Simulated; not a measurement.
# TiSb3: a trial structure relaxed

Aim: relax TiSb3 from this start, Na3As type (P6_3/mmc, No. 194), and see where it ends.


Method: DFT PBE, scalar-relativistic, plane waves, PAW.

## Step 1: Starting point

The structure is hexagonal, space group P6_3/mmc (No. 194). Conventional cell: a = 5.314 Å, b = 5.314 Å, c = 9.285 Å, α = 90.00°, β = 90.00°, γ = 120.00°. Around Ti (site symmetry -6m2) lie 11 Sb at 3.07 to 3.44 Å. Sb (site symmetry -6m2) is surrounded by 3 Ti at 3.07 Å and 6 Sb at 3.44 Å. Sb (site symmetry 3m) has 4 Ti at 3.09 to 3.44 Å and 7 Sb at 3.10 to 3.44 Å as nearest neighbours.

Coordinates:

```cif
data_structure
_symmetry_space_group_name_H-M 'P 1'
_symmetry_Int_Tables_number 1
_cell_length_a 5.3145
_cell_length_b 5.3145
_cell_length_c 9.2846
_cell_angle_alpha 90.000
_cell_angle_beta 90.000
_cell_angle_gamma 120.000
_cell_volume 227.10
loop_
_atom_site_label
_atom_site_type_symbol
_atom_site_fract_x
_atom_site_fract_y
_atom_site_fract_z
_atom_site_occupancy
Ti1 Ti 0.33333 0.66667 0.25000 1
Ti2 Ti 0.66667 0.33333 0.75000 1
Sb1 Sb 0.00000 0.00000 0.25000 1
Sb2 Sb 0.00000 0.00000 0.75000 1
Sb3 Sb 0.33333 0.66667 0.58330 1
Sb4 Sb 0.66667 0.33333 0.08330 1
Sb5 Sb 0.33333 0.66667 0.91670 1
Sb6 Sb 0.66667 0.33333 0.41670 1
```

## Step 2: Probe: one point at the start

input.yaml

```yaml
crystal:
  lattice:
    - [5.3144995914, 0.0, 0.0]
    - [-2.6572497957, 4.6024916546, 0.0]
    - [0.0, 0.0, 9.2845620125]
  atoms:
    - { symbol: Ti, position: [0.3333333333, 0.6666666667, 0.25] }
    - { symbol: Ti, position: [0.6666666667, 0.3333333333, 0.75] }
    - { symbol: Sb, position: [0.0, 0.0, 0.25] }
    - { symbol: Sb, position: [0.0, 0.0, 0.75] }
    - { symbol: Sb, position: [0.3333333333, 0.6666666667, 0.5833] }
    - { symbol: Sb, position: [0.6666666667, 0.3333333333, 0.0833] }
    - { symbol: Sb, position: [0.3333333333, 0.6666666667, 0.9167] }
    - { symbol: Sb, position: [0.6666666667, 0.3333333333, 0.4167] }
basis:
  ecutwfc: 420
kpoints:
  mp_grid: { grid: [6, 6, 2] }
hamiltonian:
  xc: pbe
scf:
  occupations: { method: gaussian, width: 0.1 }
  lower_state_search: "off"
output:
  forces: true
  stress: true
  eigenvalues: true
```

The run is started by

```console
$ dft run input.yaml --threads 1 --pin off --max-ram 2560MiB --backend cpu --events-out ev --progress --plain --runs-dir out
```

Log, cut to the lines that bear on the results:

```text
[...]
SCF converged after 7 iterations
Free energy (F): -43905.359562 eV
[...]
E sigma→0 (E₀):  -43905.339284 eV
Entropy (-TS):   -0.040555 eV (-5.069 meV/atom)
Fermi energy:    9.680868 eV
[...]
--- Forces (eV/Å), atoms counted from 1 ---
  atom   1  Ti    -0.00000000     0.00000000    -0.00000000
  atom   2  Ti     0.00000000    -0.00000000     0.00000000
  atom   3  Sb    -0.00000000    -0.00000000    -0.00000000
  atom   4  Sb     0.00000000     0.00000000     0.00000000
  atom   5  Sb     0.00000000     0.00000000    -0.57139463
  atom   6  Sb    -0.00000000    -0.00000000    -0.57139463
  atom   7  Sb     0.00000000     0.00000000     0.57139463
  atom   8  Sb    -0.00000000    -0.00000000     0.57139463
[...]
--- Stress (GPa, compression-positive) ---
       -9.099380       0.000000       0.000000
        0.000000      -9.099380      -0.000000
        0.000000      -0.000000      -3.485783
  P = ⅓ Tr σ = -7.2282 GPa (-72.282 kbar)
--- Band table (eV; the first three rows and the last of 14) ---
[...]
```

Run time: 12 s. Hardware: 1 thread of Arm Neoverse V2, shared host; peak memory 0.53 GiB.

From the probe: pressure -7.2 GPa, largest force 0.57 eV/Å, gap on this mesh none (metal). Stress or forces are large, so a loose relaxation on a coarse mesh comes first.

(Part 1 of 3 ends here.)
